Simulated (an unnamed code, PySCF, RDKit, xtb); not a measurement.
**Solving LiSiHOF+, step by step**

Only the formula LiSiHOF+ is given (charge +1). Aim: find the structure of lowest free energy at 298.15 K, then its properties.

Plan: many cheap relaxations first (GFN2-xTB), then density-functional screening, relaxation at BLYP-D3(BJ)/def2-SVP, vibrations and a final energy. The numbers are computed, not measured.

7 further runs of the same task are left out: 7 set aside as unsound or not needed.

**1. Candidates**

A program enumerates the bonding patterns with one Lewis structure each (two rings at most, one unusual centre or charged pair), with their diastereomers. O–O, O–halogen and N–halogen bonds and N–N–N chains are not drawn. That gives 4 candidates.

| label | SMILES | spin |
| --- | --- | --- |
| c562 | [Li][OH+][Si]F | triplet |
| c729 | [Li][O][SiH+]F | singlet |
| c861 | [Li][Si+](O)F | singlet |
| c997 | [Li][OH+][Si]F | singlet |

Candidates are built by distance geometry, with a force field where one applies, in up to four conformers (letters a to d). 10 starts with atoms placed at random are added, to find patterns that the rules miss.

**2. Cheap relaxation of all starts**

All 15 starts are relaxed the same way. One of them, c562a (enumerated, embedded by distance geometry and UFF), in full:

The input, start.xyz:

```xyz
5
c562a
F     -0.765128    -0.261078    -0.401707
Li     1.135470     0.248486    -3.024354
O     -0.302976     1.389544    -2.616718
Si    -0.378218     1.317434    -0.876552
H      0.074475     2.321408    -2.785630
```

Run with:

```
xtb start.xyz --gfn 2 --opt --chrg 1 --uhf 2
```

Log, shortened:

```text
* xtb version 6.7.1
[...]
          :  # basis functions                  23          :
[...]
          :  # electrons                        18          :
[...]
          :  Hamiltonian                  GFN2-xTB          :
[...]
          :  net charge                          1          :
          :  unpaired electrons                  2          :
[...]
   *** convergence criteria satisfied after 20 iterations ***
[...]
   *** GEOMETRY OPTIMIZATION CONVERGED AFTER 20 ITERATIONS ***
[...]
   *** convergence criteria satisfied after 3 iterations ***
[...]
         ::                     SUMMARY                     ::
         :::::::::::::::::::::::::::::::::::::::::::::::::::::
         :: total energy             -10.890479868203 Eh    ::
         :: gradient norm              0.000751464583 Eh/a0 ::
         :: HOMO-LUMO gap              1.065813968625 eV    ::
         ::.................................................::
         :: SCC energy               -10.930890799966 Eh    ::
         :: -> isotropic ES            0.137588380039 Eh    ::
         :: -> anisotropic ES         -0.000344303308 Eh    ::
         :: -> anisotropic XC         -0.003166896787 Eh    ::
         :: -> dispersion             -0.001658547955 Eh    ::
         :: repulsion energy           0.040410931764 Eh    ::
         :: add. restraining           0.000000000000 Eh    ::
         :: total charge               1.000000000000 e     ::
         :::::::::::::::::::::::::::::::::::::::::::::::::::::
[...]
        10        1.0000           -0.4611265             -12.5479 (HOMO)
        11                         -0.4219586             -11.4821 (LUMO)
[...]
     #   Z          covCN         q      C6AA      α(0)
     1   9 F        0.705    -0.133    10.576     3.840
     2   3 Li       1.414     0.672    31.060    16.858
     3   8 O        2.226    -0.437    21.531     6.267
     4  14 Si       2.240     0.537   176.508    28.517
     5   1 H        0.808     0.362     0.561     1.176
[...]
     #   Z sym  total        # sym  WBO       # sym  WBO       # sym  WBO
 ---------------------------------------------------------------------------
     1   9 F    1.327 --     4 Si   1.202
     2   3 Li   0.569 --     4 Si   0.386     3 O    0.153
     3   8 O    2.231 --     4 Si   1.146     5 H    0.835     2 Li   0.153
     4  14 Si   2.761 --     1 F    1.202     3 O    1.146     2 Li   0.386
     5   1 H    0.868 --     3 O    0.835
 ---------------------------------------------------------------------------
[...]
molecular dipole:
                 x           y           z       tot (Debye)
 q only:        1.591       1.617      -4.521
   full:        1.560       1.693      -4.954      13.886
molecular quadrupole (traceless):
[...]
          | TOTAL ENERGY              -10.890479868203 Eh   |
          | GRADIENT NORM               0.000751464583 Eh/α |
          | HOMO-LUMO GAP               1.065813968625 eV   |
           -------------------------------------------------
[...]
```

**3. Distinct minima at GFN2-xTB**

13 of the 15 relaxations converged; 6 ended on a minimum already found. 7 distinct structures remain:

| label | start | SMILES after | spin | energy (kcal/mol) |
| --- | --- | --- | --- | --- |
| c729a | drawn and random | [Li][O][SiH][F] ‡ | singlet | 0.0 |
| c622 | random and drawn | [Li]1[OH][Si][F]1 ‡ | singlet | 12.0 |
| c733 | random | [Li][F][SiH][O] ‡ | singlet | 15.1 |
| c402 | random | [FH][Li][O][Si] ‡ | singlet | 24.1 |
| c628 | random | [FH][Li][O][Si] ‡ | singlet | 24.3 |
| c861a | drawn | [Li][Si+](O)F | singlet | 24.5 |
| c562a | drawn | [Li][OH][Si][F] ‡ | triplet | 111.2 |

‡ marks the bonded skeleton alone, with all bonds drawn single: no Lewis structure was assigned that passes a check against the bond lengths.

GFN2-xTB has no spin polarisation, so it can't rank spin states and is rough for open shells.

**4. Screening with a density functional**

A choice of the minima (the low ones first, few conformers of a pattern, up to a cap) and the lowest that fell apart get a single point at r2SCAN-D4/def2-SVP on the tight-binding geometry, and one at HF/STO-3G for comparison. The lowest singlets are also tried as triplets at the same geometry (label ending in t). The first, c729a:

The input, input.yaml:

```yaml
crystal:
  periodic: [false, false, false]
  atoms:
    - {symbol: F, position_ang: [0.056856, 0.050817, 0.517220]}
    - {symbol: Li, position_ang: [0.487246, -3.851104, -0.783806]}
    - {symbol: O, position_ang: [-0.070471, -2.580784, 0.261057]}
    - {symbol: Si, position_ang: [-0.460781, -1.336107, 1.050576]}
    - {symbol: H, position_ang: [-1.246810, -1.189135, 2.238873]}
basis:
  gaussian:
    orbitals: def2-SVP
total_charge: 1
hamiltonian:
  xc: {name: r2SCAN}
  dispersion: d4
scf:
  lower_state_search: off
output: {orbitals: {seedname: orbitals}}
```

Run with:

```
dft run input.yaml --threads 1 --pin off --max-ram 2610MiB --events-out events.jsonl --progress --plain --runs-dir runs
```

Log, shortened:

```text
Warning: RAYON_NUM_THREADS=1 ignored (pool sized by the plan → 1); use --threads N
Functional definition: r2SCAN
  name "r2SCAN"
[...]
681 factors; their error is unknown
[...]
mean field -12849.98548425 eV, -472.2282565133 hartree, gradient 3.2e-6 eV, S^2 0.000000; 0 other end points of the search recorded, 0 dependent functions left out
reference -12849.98550067 eV, -472.2282571166 hartree; 17, 17 occupied and 43, 43 virtual orbitals, 681 factors
Total energy: -12850.00076823 eV, -472.2288181891 hartree
Checks for a lower state left out: stability, starts, cluster_reference, orbital_swaps, neighbouring_geometries, increment
```

Wall time 0.8 s (1 thread of Intel Xeon 6975P-C (Granite Rapids), shared host).

Relative energies in kcal/mol, each column from its lowest structure that stays in one piece:

| label | SMILES | spin | GFN2-xTB | HF/STO-3G | r2SCAN-D4/def2-SVP |
| --- | --- | --- | --- | --- | --- |
| c622 | [Li]1[OH][Si][F]1 ‡ | singlet | 12.0 | 0.0 | 0.0 |
| c729a | [Li][O][SiH][F] ‡ | singlet | 0.0 | 64.4 | 1.1 |
| c628 | [FH][Li][O][Si] ‡ | singlet | 24.3 | 18.9 | 20.1 |
| c402 | [FH][Li][O][Si] ‡ | singlet | 24.1 | 18.3 | 20.1 |
| c861a | [Li][Si+](O)F | singlet | 24.5 | 69.5 | 20.9 |
| c733 | [Li][F][SiH][O] ‡ | singlet | 15.1 | 103.2 | 32.6 |
| c622t | [Li]1[OH][Si][F]1 ‡ | triplet | – | – | 70.1 |
| c628t | [FH][Li][O][Si] ‡ | triplet | – | – | 116.4 |
| c729at | [Li][O][SiH][F] ‡ | triplet | – | – | 141.9 |

‡ marks the bonded skeleton alone, with all bonds drawn single: no Lewis structure was assigned that passes a check against the bond lengths.

**5. Third filter: density-functional geometries**

3 candidates are relaxed at BLYP-D3(BJ)/def2-SVP (chosen among the lowest in one piece). The first, c622:

The input, input.yaml:

```yaml
crystal:
  periodic: [false, false, false]
  atoms:
    - {symbol: F, position_ang: [-0.702757, -0.996385, -0.224232]}
    - {symbol: Li, position_ang: [-0.400114, 0.771217, -0.007883]}
    - {symbol: O, position_ang: [0.992542, 0.205381, -1.150655]}
    - {symbol: Si, position_ang: [0.558665, -1.372343, -1.225146]}
    - {symbol: H, position_ang: [1.770144, 0.496060, -1.636214]}
basis:
  gaussian: {orbitals: def2-SVP}
total_charge: 1
hamiltonian: {xc: {name: BLYP}, dispersion: d3bj}
scf: {lower_state_search: off}
relax: {f_tol: 0.003}
```

Run with:

```
dft run input.yaml --threads 1 --pin off --max-ram 2610MiB --events-out events.jsonl --progress --plain --runs-dir runs
```

Log, shortened:

```text
Warning: RAYON_NUM_THREADS=1 ignored (pool sized by the plan → 1); use --threads N
[...]
Functional definition: BLYP
  name "BLYP"
[...]
681 factors; their error is unknown
[...]
mean field -12852.62514400 eV, -472.3252622199 hartree, gradient 4.1e-6 eV, S^2 0.000000; 0 other end points of the search recorded, 0 dependent functions left out
[...]
reference -12852.62549858 eV, -472.3252752502 hartree; 17, 17 occupied and 43, 43 virtual orbitals, 681 factors
relax step   1: F+E_penalty+E_count = -12852.83242669 eV  Δ(F+E_penalty+E_count) = +0.000e0 eV  max|allowed force component| = 3.188e0 eV/Å  Δτ_max = 0.0000 Å  (16 SCF iters, accepted)
[...]
relax step   6: F+E_penalty+E_count = -12853.06406894 eV  Δ(F+E_penalty+E_count) = +2.419e-5 eV  max|allowed force component| = 2.774e-2 eV/Å  Δτ_max = 0.0050 Å  (20 SCF iters, rejected (line search))
[...]
relax step   7: F+E_penalty+E_count = -12853.06411985 eV  Δ(F+E_penalty+E_count) = -2.672e-5 eV  max|allowed force component| = 1.692e-3 eV/Å  Δτ_max = 0.0024 Å  (13 SCF iters, accepted)
Total energy: -12853.06449232 eV, -472.3414079728 hartree
Atom 0 at    -0.744516    -1.024314    -0.201483 Å, force    -0.000591    -0.001495    -0.000143 eV/Å
Atom 1 at    -0.401976     0.819795     0.005348 Å, force     0.000200    -0.000354    -0.000093 eV/Å
Atom 2 at     1.013602     0.213137    -1.162450 Å, force     0.001692     0.000698    -0.001064 eV/Å
Atom 3 at     0.553335    -1.461634    -1.243195 Å, force    -0.000796     0.001623     0.001151 eV/Å
Atom 4 at     1.798034     0.556946    -1.642349 Å, force    -0.000504    -0.000472     0.000149 eV/Å
Dipole moment:     0.058591     0.965384     0.195154 e Å
Checks for a lower state left out: stability, starts, cluster_reference, orbital_swaps, neighbouring_geometries, increment
```

It took 6 s on 1 thread of Intel Xeon 6975P-C (Granite Rapids), shared host.

Energy change by step (eV): 0.0000, -0.1467, -0.2299, -0.2313, -0.2317, -0.2316, -0.2317.

After the run. Bond lengths: F1–Li2 1.887 Å, Li2–O3 1.933 Å, F1–Si4 1.721 Å, O3–Si4 1.739 Å, O3–H5 0.982 Å. Angles: F1–Li2–O3 76.1°, Li2–F1–Si4 100.2°, Li2–O3–Si4 97.8°, F1–Si4–O3 85.8°, Li2–O3–H5 140.4°, Si4–O3–H5 121.7°.

**6. Ranking at BLYP-D3(BJ)/def2-SVP**

| label | spin | r2SCAN-D4/def2-SVP (kcal/mol) | BLYP-D3(BJ)/def2-SVP, relaxed (kcal/mol) | time |
| --- | --- | --- | --- | --- |
| c622 | singlet | 0.0 | 0.0 | 6 s |
| c729a | singlet | 1.1 | 7.7 | 5.4 s |
| c628 | singlet | 20.1 | 17.2 | 9.6 s |

c622: Bond lengths: F1–Li2 1.887 Å, Li2–O3 1.933 Å, F1–Si4 1.721 Å, O3–Si4 1.739 Å, O3–H5 0.982 Å. Angles: F1–Li2–O3 76.1°, Li2–F1–Si4 100.2°, Li2–O3–Si4 97.8°, F1–Si4–O3 85.8°, Li2–O3–H5 140.4°, Si4–O3–H5 121.7°.

c729a: Bond lengths: Li2–O3 1.743 Å, F1–Si4 1.599 Å, O3–Si4 1.559 Å, Si4–H5 1.475 Å. Angles: Li2–O3–Si4 175.2°, F1–Si4–O3 122.1°, F1–Si4–H5 111.9°, O3–Si4–H5 126.0°.

c628: Bond lengths: F1–Li2 1.783 Å, Li2–O3 1.783 Å, O3–Si4 1.565 Å, F1–H5 0.945 Å. Angles: F1–Li2–O3 160.6°, Li2–O3–Si4 179.7°, Li2–F1–H5 167.7°.

**7. Are they minima? Harmonic frequencies**

The lowest few in one piece go on as finalists. Harmonic vibrations at BLYP-D3(BJ)/def2-SVP test each finalist and give the zero-point energy and the thermal terms. The first, c622:

The input, input.yaml:

```yaml
basis:
  gaussian:
    orbitals: def2-SVP
crystal:
  periodic: [false, false, false]
  atoms:
    - {symbol: F, position_ang: [-0.744516, -1.024314, -0.201483]}
    - {symbol: Li, position_ang: [-0.401976, 0.819795, 0.005348]}
    - {symbol: O, position_ang: [1.013602, 0.213137, -1.162450]}
    - {symbol: Si, position_ang: [0.553335, -1.461634, -1.243195]}
    - {symbol: H, position_ang: [1.798034, 0.556946, -1.642349]}
hamiltonian:
  xc: {name: BLYP}
  dispersion: d3bj
phonons: {}
scf:
  lower_state_search: off
total_charge: 1
```

Run with:

```
dft run input.yaml --threads 1 --pin off --max-ram 2610MiB --events-out events.jsonl --progress --plain --runs-dir runs
```

Log, shortened:

```text
Warning: RAYON_NUM_THREADS=1 ignored (pool sized by the plan → 1); use --threads N
[... 2 set-up lines as earlier in the session ...]
[...]
681 factors; their error is unknown
[...]
mean field -12852.85833803 eV, -472.3338319423 hartree, gradient 6.1e-6 eV, S^2 0.000000; 0 other end points of the search recorded, 0 dependent functions left out
[...]
reference -12852.85871074 eV, -472.3338456391 hartree; 17, 17 occupied and 43, 43 virtual orbitals, 681 factors
[...]
681 factors; their error is unknown
mean field -12852.85828196 eV, -472.3338298818 hartree, gradient 2.3e-6 eV, S^2 0.000000; 0 other end points of the search recorded, 0 dependent functions left out
[...]
reference -12852.85865432 eV, -472.3338435658 hartree; 17, 17 occupied and 43, 43 virtual orbitals, 681 factors
[...]
681 factors; their error is unknown
[...]
mean field -12852.85831126 eV, -472.3338309584 hartree, gradient 1.5e-6 eV, S^2 0.000000; 0 other end points of the search recorded, 0 dependent functions left out
[...]
reference -12852.85868396 eV, -472.3338446552 hartree; 17, 17 occupied and 43, 43 virtual orbitals, 681 factors
Total energy: -12853.06449880 eV, -472.3414082109 hartree
Atom 0 at    -0.744516    -1.024314    -0.201483 Å, force    -0.000273    -0.001705    -0.000423 eV/Å
Atom 1 at    -0.401976     0.819795     0.005348 Å, force     0.000086    -0.000253     0.000013 eV/Å
Atom 2 at     1.013602     0.213137    -1.162450 Å, force     0.001881     0.000696    -0.001200 eV/Å
Atom 3 at     0.553335    -1.461634    -1.243195 Å, force    -0.001171     0.001747     0.001450 eV/Å
Atom 4 at     1.798034     0.556946    -1.642349 Å, force    -0.000523    -0.000485     0.000160 eV/Å
Dipole moment:     0.058592     0.965384     0.195154 e Å
Vibrations: 201.68 334.87 420.79 494.91 543.17 682.73 740.00 868.40 3648.97 cm⁻¹, zero-point energy 0.491939 eV
Checks for a lower state left out: stability, starts, cluster_reference, orbital_swaps, neighbouring_geometries, increment
```

Run time: 14 s. Hardware: 1 thread of Intel Xeon 6975P-C (Granite Rapids), shared host.

**8. Zero-point energy and free-energy terms**

At 298.15 K and 1 atm, ideal gas, rigid rotor and harmonic oscillator:

| label | SMILES | spin | point group | lowest mode (cm⁻¹) | zero-point (kcal/mol) | G − E (kcal/mol) |
| --- | --- | --- | --- | --- | --- | --- |
| c622 | [Li]1[OH][Si][F]1 ‡ | singlet | Cs | 202 | 11.3 | -5.7 |
| c729a | [Li][O][SiH][F] ‡ | singlet | Cs | 117 | 10.0 | -7.5 |
| c628 | [FH][Li][O][Si] ‡ | singlet | Cs | 40 | 9.3 | -10.1 |

‡ marks the bonded skeleton alone, with all bonds drawn single: no Lewis structure was assigned that passes a check against the bond lengths.

**9. Energies at the top level**

Single points at CCSD(T)/def2-TZVPP on the refined geometries decide the order.

c622, CCSD(T)/def2-TZVPP:

Edit input.yaml of step 7 so:

```diff
@@ -1,4 +1 @@
-basis:
-  gaussian:
-    orbitals: def2-SVP
 crystal:
@@ -11,8 +8,8 @@
     - {symbol: H, position_ang: [1.798034, 0.556946, -1.642349]}
-hamiltonian:
-  xc: {name: BLYP}
-  dispersion: d3bj
-phonons: {}
-scf:
-  lower_state_search: off
+basis:
+  gaussian:
+    orbitals: def2-TZVPP
 total_charge: 1
+correlation:
+  method: ccsd_t
+  frozen_orbitals: {F: 1, O: 1, Si: 5, Li: 0, H: 0}
```

Run with:

```
dft run input.yaml --threads 1 --pin off --max-ram 2610MiB --events-out events.jsonl --progress --plain --runs-dir runs
```

Log, shortened:

```text
Warning: RAYON_NUM_THREADS=1 ignored (pool sized by the plan → 1); use --threads N
Functional definition: HF
  name "HF"
[...]
886 factors; integrals over basis functions are off by at most 8.5e-4 eV
[...]
mean field -12824.25304595 eV, -471.2826068478 hartree, gradient 2.0e-6 eV, S^2 0.000000; 0 other end points of the search recorded, 0 dependent functions left out
7 core orbitals not correlated: weight in the atoms' cores, before any rotation towards them, 1.000 or more for the frozen orbitals, at most 0.000 for the correlated occupied ones
reference -12824.25304595 eV, -471.2826068478 hartree; 10, 10 occupied and 120, 120 virtual orbitals, 886 factors
second order -16.94826174 eV of doubles, -0.00000000 eV of singles
cycle   1  -16.86393652 eV  change    8.4e-2 eV  update   9.7e-2
[...]
cycle  10  -17.36251423 eV  change   -5.6e-6 eV  update   8.1e-6
perturbative correction -0.55573737 eV, -0.0204229718 hartree
Total energy: -12842.17129756 eV, -471.9410904488 hartree
```

Run time: 10 s. Hardware: 1 thread of Intel Xeon 6975P-C (Granite Rapids), shared host; peak memory 0.86 GiB.

**10. c729a at CCSD(T)/def2-TZVPP**

The input, input.yaml:

```yaml
crystal:
  periodic: [false, false, false]
  atoms:
    - {symbol: F, position_ang: [0.043075, 0.157949, 0.556938]}
    - {symbol: Li, position_ang: [0.458287, -3.934662, -0.753813]}
    - {symbol: O, position_ang: [-0.046949, -2.583413, 0.224050]}
    - {symbol: Si, position_ang: [-0.433881, -1.297814, 1.016050]}
    - {symbol: H, position_ang: [-1.254491, -1.248372, 2.240695]}
basis:
  gaussian:
    orbitals: def2-TZVPP
total_charge: 1
correlation:
  method: ccsd_t
  frozen_orbitals: {F: 1, O: 1, Si: 5, Li: 0, H: 0}
```

Run with:

```
dft run input.yaml --threads 1 --pin off --max-ram 2610MiB --events-out events.jsonl --progress --plain --runs-dir runs
```

Log, shortened:

```text
Warning: RAYON_NUM_THREADS=1 ignored (pool sized by the plan → 1); use --threads N
[... 2 set-up lines as earlier in the session ...]
[...]
877 factors; integrals over basis functions are off by at most 8.0e-4 eV
[...]
mean field -12824.34362475 eV, -471.2859355573 hartree, gradient 4.0e-6 eV, S^2 0.000000; 0 other end points of the search recorded, 0 dependent functions left out
7 core orbitals not correlated: weight in the atoms' cores, before any rotation towards them, 1.000 or more for the frozen orbitals, at most 0.000 for the correlated occupied ones
reference -12824.34362475 eV, -471.2859355573 hartree; 10, 10 occupied and 120, 120 virtual orbitals, 877 factors
second order -17.02623702 eV of doubles, -0.00000000 eV of singles
cycle   1  -16.75038820 eV  change    2.8e-1 eV  update   1.0e-1
[...]
cycle  10  -17.25807324 eV  change   -3.0e-6 eV  update   9.3e-6
perturbative correction -0.57209875 eV, -0.0210242412 hartree
Total energy: -12842.17379674 eV, -471.9411822920 hartree
```

Wall time 9.6 s (1 thread of Intel Xeon 6975P-C (Granite Rapids), shared host); peak memory 0.85 GiB.

**11. The ranking**

Energies in kcal/mol from c729a; G adds the thermal terms to the CCSD(T)/def2-TZVPP energy. The columns left of the relaxed level are at the tight-binding geometries.

| label | SMILES | spin | GFN2-xTB | HF/STO-3G | r2SCAN-D4/def2-SVP | BLYP-D3(BJ)/def2-SVP | HF/def2-TZVPP | MP2/def2-TZVPP | CCSD(T)/def2-TZVPP | G | share at equilibrium | T1 |
| --- | --- | --- | --- | --- | --- | --- | --- | --- | --- | --- | --- | --- |
| c729a | [Li][O][SiH][F] ‡ | singlet | 0.0 | 0.0 | 0.0 | 0.0 | 0.0 | 0.0 | 0.0 | 0.0 | 95.8 % | 0.016 |
| c622 | [Li]1[OH][Si][F]1 ‡ | singlet | 12.0 | -64.4 | -1.1 | -7.7 | 2.1 | 3.9 | 0.1 | 1.9 | 4.2 % | 0.014 |
| c628 | [FH][Li][O][Si] ‡ | singlet | 24.3 | -45.5 | 18.9 | 9.4 | 20.3 | 19.6 | 16.9 | 14.3 | < 0.1 % | 0.017 |

‡ marks the bonded skeleton alone, with all bonds drawn single: no Lewis structure was assigned that passes a check against the bond lengths.

Lowest found: c729a, `[Li][O][SiH][F]` ‡, a singlet of point group Cs. Bond lengths: Li2–O3 1.743 Å, F1–Si4 1.599 Å, O3–Si4 1.559 Å, Si4–H5 1.475 Å. Angles: Li2–O3–Si4 175.2°, F1–Si4–O3 122.1°, F1–Si4–H5 111.9°, O3–Si4–H5 126.0°.

```xyz
5

F     0.0431    0.1579    0.5569
Li    0.4583   -3.9347   -0.7538
O    -0.0469   -2.5834    0.2240
Si   -0.4339   -1.2978    1.0160
H    -1.2545   -1.2484    2.2407
```

‡ marks the bonded skeleton alone, with all bonds drawn single: no Lewis structure was assigned that passes a check against the bond lengths.

**12. Density, orbitals and dipole (PBE0/def2-TZVPD)**

The input, input.yaml:

```yaml
basis:
  gaussian: {orbitals: def2-TZVPD}
crystal:
  periodic: [false, false, false]
  atoms:
    - symbol: F
      position_ang: [0.043075, 0.157949, 0.556938]
    - symbol: Li
      position_ang: [0.458287, -3.934662, -0.753813]
    - symbol: O
      position_ang: [-0.046949, -2.583413, 0.224050]
    - symbol: Si
      position_ang: [-0.433881, -1.297814, 1.016050]
    - symbol: H
      position_ang: [-1.254491, -1.248372, 2.240695]
total_charge: 1
hamiltonian: {xc: {name: PBE0}}
magnetization: {spin_polarized: false}
output: {forces: true, orbitals: {seedname: orbitals}}
```

Run with:

```
dft run input.yaml --threads 1 --pin off --max-ram 2610MiB --events-out events.jsonl --progress --plain --runs-dir runs
```

Log, shortened:

```text
Warning: RAYON_NUM_THREADS=1 ignored (pool sized by the plan → 1); use --threads N
Functional definition: PBE0
  name "PBE0"
[...]
893 factors; their error is unknown
[...]
mean field -12853.37958982 eV, -472.3529875923 hartree, gradient 4.3e-5 eV, S^2 0.000000; 0 other end points of the search recorded, 0 dependent functions left out
[...]
reference -12853.37962537 eV, -472.3529888987 hartree; 17, 17 occupied and 132, 132 virtual orbitals, 893 factors
Total energy: -12853.37962537 eV, -472.3529888987 hartree
Atom 0 at     0.043075     0.157949     0.556938 Å, force    -0.541385    -1.636409     0.523629 eV/Å
Atom 1 at     0.458287    -3.934662    -0.753813 Å, force     0.012303    -0.023528    -0.022354 eV/Å
Atom 2 at    -0.046949    -2.583413     0.224050 Å, force    -0.509059     1.656990     1.036126 eV/Å
Atom 3 at    -0.433881    -1.297814     1.016050 Å, force     0.901560     0.004133    -1.334497 eV/Å
Atom 4 at    -1.254491    -1.248372     2.240695 Å, force     0.136581    -0.001185    -0.202904 eV/Å
Dipole moment:     0.141978    -1.534553    -0.470986 e Å
```

Wall time 2.4 s (1 thread of Intel Xeon 6975P-C (Granite Rapids), shared host).

[end of part 1 of 2]
